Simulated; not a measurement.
# Ti16O7: the cost of one run

Method: DFT PBE+U, scalar-relativistic, plane waves, PAW.

2 further runs of the same task are left out: 2 set aside as unsound or not needed. Runs told in other sessions of the task aren't counted.

### Step 1. The starting structure

The structure is trigonal, space group P-3m1 (No. 164). The conventional cell has a = 2.994 Å, b = 2.994 Å, c = 4.887 Å, α = 90.00°, β = 90.00°, γ = 120.00°. Around Ti (site symmetry 3m) lie 3 O at 2.17 Å. O (site symmetry -3m) is surrounded by 6 Ti at 2.17 Å.

As a file:

```cif
data_structure
_symmetry_space_group_name_H-M 'P 1'
_symmetry_Int_Tables_number 1
_cell_length_a 2.9943
_cell_length_b 2.9943
_cell_length_c 4.8871
_cell_angle_alpha 90.000
_cell_angle_beta 90.000
_cell_angle_gamma 120.000
_cell_volume 37.95
loop_
_atom_site_label
_atom_site_type_symbol
_atom_site_fract_x
_atom_site_fract_y
_atom_site_fract_z
_atom_site_occupancy
Ti1 Ti 0.66667 0.33333 0.26876 1
Ti2 Ti 0.33333 0.66667 0.73124 1
O1 O 0.00000 0.00000 0.00000 1
```

It is the result of an earlier relaxation at this level (volume 12.65 Å³/atom; gap on the mesh: none (metal)).

Reference energy of this cell: -5561.6461 eV (3 atoms, 18×18×10 mesh, zero smearing).

### Step 2. Next cell: 1 of 8 O atoms taken out at random

From a supercell with 8 O sites, 1 are emptied at random; the cell stays neutral and all atoms are shaken by 0.02 Å.

The cell holds 16 Ti, 7 O: a = 5.989 Å, b = 5.989 Å, c = 9.774 Å, α = 90.00°, β = 90.00°, γ = 120.00°.

### Step 3. Relaxation without symmetry, coarse mesh

Cell and atoms move without symmetry, on a coarse mesh with loose thresholds.

File input.yaml:

```yaml
crystal:
  lattice:
    - [5.9885211608, -1.0e-10, 0.0]
    - [-2.9942605804, 5.1862114564, 0.0]
    - [0.0, 0.0, 9.7742848997]
  atoms:
    - { symbol: Ti, position: [0.3309200027, 0.1643859419, 0.1331375421] }
    - { symbol: Ti, position: [0.3276743978, 0.1675805934, 0.634033619] }
    - { symbol: Ti, position: [0.3317913946, 0.668392163, 0.1329849128] }
    - { symbol: Ti, position: [0.3259213401, 0.6639513757, 0.6377678562] }
    - { symbol: Ti, position: [0.8369599831, 0.1698447147, 0.1355847647] }
    - { symbol: Ti, position: [0.8378434139, 0.1648661831, 0.6351571138] }
    - { symbol: Ti, position: [0.8289470944, 0.6642908165, 0.134612523] }
    - { symbol: Ti, position: [0.8328800386, 0.6655956354, 0.6333548381] }
    - { symbol: Ti, position: [0.1639418111, 0.3285750498, 0.3668770232] }
    - { symbol: Ti, position: [0.1677838063, 0.3367994862, 0.8666102947] }
    - { symbol: Ti, position: [0.165369234, 0.8298854765, 0.365119801] }
    - { symbol: Ti, position: [0.1677016352, 0.826833247, 0.8674143618] }
    - { symbol: Ti, position: [0.66150313, 0.3320563265, 0.3687180683] }
    - { symbol: Ti, position: [0.6635760122, 0.3316846351, 0.8638323194] }
    - { symbol: Ti, position: [0.6621776975, 0.8255032289, 0.3619510642] }
    - { symbol: Ti, position: [0.667152301, 0.8322054547, 0.867004418] }
    - { symbol: O, position: [0.4989044019, 0.4937570166, 0.9998139495] }
    - { symbol: O, position: [0.5040156601, 0.5045504979, 0.5015925165] }
    - { symbol: O, position: [0.5002988719, 0.9938630778, 0.0004648525] }
    - { symbol: O, position: [0.502253815, 0.0008290071, 0.4990883397] }
    - { symbol: O, position: [0.0001852475, 0.5013595317, 0.9983685384] }
    - { symbol: O, position: [0.994976663, 0.9959392229, 0.0059000385] }
    - { symbol: O, position: [0.0027070315, 0.0060833427, 0.5002626999] }
  symmetry: { detect: false }
basis:
  ecutwfc: 420
kpoints:
  mp_grid: { grid: [3, 3, 2], shift: [0.0, 0.0, 0.5] }
hamiltonian:
  xc: pbe
  hubbard: { sites: [{ species: Ti, l: d, u_eff: 4.0 }] }
scf:
  occupations: { method: gaussian, width: 0.1 }
  lower_state_search: "off"
output:
  forces: true
  stress: true
  eigenvalues: true
relax:
  adjacent_minimum: "off"
  f_tol: 0.04
  max_steps: 50
  cell: { stress_tol: 0.3 }
```

The run is started by

```
> dft run input.yaml --threads 4 --pin off --max-ram 9216MiB --backend cpu --events-out ev --progress --plain --runs-dir out
```

**Question.** How long does this run take on 4 threads of Arm Neoverse V2, shared host, and how much memory does it need?

About 2.3 min, with a peak of 1.4 GiB.
